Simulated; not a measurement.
# Sr3N: a trial structure relaxed

Where does Sr3N go from the start given, anti-AlF3 type (R-3c, No. 167)?

Computed with an electronic-structure code (DFT PBE, scalar-relativistic, plane waves, PAW, unless a step's input says otherwise).

3 further runs of the same task are left out: 3 set aside as unsound or not needed.

### Step 1. The system as given

Symmetry: R-3c, No. 167, trigonal system. Conventional cell: a = 6.800 Å, b = 6.800 Å, c = 17.166 Å, α = 90.00°, β = 90.00°, γ = 120.00°. Sr (site symmetry 2) is surrounded by 2 N at 2.48 Å. N (site symmetry -3) has 6 Sr at 2.48 Å as nearest neighbours.

As a file:

```xyz
8
Lattice="3.4002 1.9631 5.7221 -3.4002 1.9631 5.7221 0.0000 -3.9262 5.7221" Properties=species:S:1:pos:R:3 pbc="T T T"
Sr   -0.4930   -1.9631    7.1526
Sr    1.9466    0.5546    7.1526
Sr   -1.4536    1.4085    7.1526
Sr    0.4930    1.9631   10.0137
Sr   -1.9466   -0.5546   10.0137
Sr    1.4536   -1.4085   10.0137
N     0.0000    0.0000    8.5831
N     0.0000    0.0000    0.0000
```

This is candidate A: anti-AlF3 type (R-3c, No. 167).

### Step 2. Probe: one point at the start (candidate A)

input.yaml reads:

```yaml
crystal:
  lattice:
    - [3.400167185, 1.9630874395, 5.7220863772]
    - [-3.400167185, 1.9630874395, 5.7220863772]
    - [0.0, -3.9261748791, 5.7220863772]
  atoms:
    - { symbol: Sr, position: [0.1775, 0.3225, 0.75] }
    - { symbol: Sr, position: [0.75, 0.1775, 0.3225] }
    - { symbol: Sr, position: [0.3225, 0.75, 0.1775] }
    - { symbol: Sr, position: [0.8225, 0.6775, 0.25] }
    - { symbol: Sr, position: [0.25, 0.8225, 0.6775] }
    - { symbol: Sr, position: [0.6775, 0.25, 0.8225] }
    - { symbol: "N", position: [0.5, 0.5, 0.5] }
    - { symbol: "N", position: [0.0, 0.0, 0.0] }
basis:
  ecutwfc: 420
kpoints:
  mp_grid: { grid: [3, 3, 3] }
hamiltonian:
  xc: pbe
scf:
  occupations: { method: gaussian, width: 0.1 }
  lower_state_search: "off"
output:
  forces: true
  stress: true
  eigenvalues: true
```

On the command line:

```bash
> dft run input.yaml --threads 1 --pin off --max-ram 2560MiB --backend cpu --events-out ev --progress --plain --runs-dir out
```

Standard output, shortened:

```text
[...]
SCF converged after 7 iterations
Free energy (F): -22033.939549 eV
[...]
E sigma→0 (E₀):  -22033.918491 eV
Entropy (-TS):   -0.042115 eV (-5.264 meV/atom)
Fermi energy:    8.507080 eV
[...]
--- Forces (eV/Å), atoms counted from 1 ---
  atom   1  Sr    -0.54664493     0.00000000     0.00000000
  atom   2  Sr     0.27332247    -0.47340840    -0.00000000
  atom   3  Sr     0.27332247     0.47340840     0.00000000
  atom   4  Sr     0.54664493     0.00000000     0.00000000
  atom   5  Sr    -0.27332247     0.47340840     0.00000000
  atom   6  Sr    -0.27332247    -0.47340840    -0.00000000
  atom   7  N      0.00000000     0.00000000    -0.00000000
  atom   8  N     -0.00000000     0.00000000    -0.00000000
[...]
--- Stress (GPa, compression-positive) ---
        9.286943      -0.000000       0.000000
        0.000000       9.286943      -0.000000
        0.000000      -0.000000      10.092636
  P = ⅓ Tr σ = 9.5555 GPa (95.555 kbar)
--- Band table (eV; the first three rows and the last of 6) ---
[...]
```

Wall time 4 s (1 thread of Arm Neoverse V1, shared host); peak memory 0.41 GiB.

Read-out: pressure 9.6 GPa, largest force 0.55 eV/Å, gap on this mesh none (metal). Stress or forces are large, so a loose relaxation on a coarse mesh comes first.

(Part 1 of 3 ends here.)
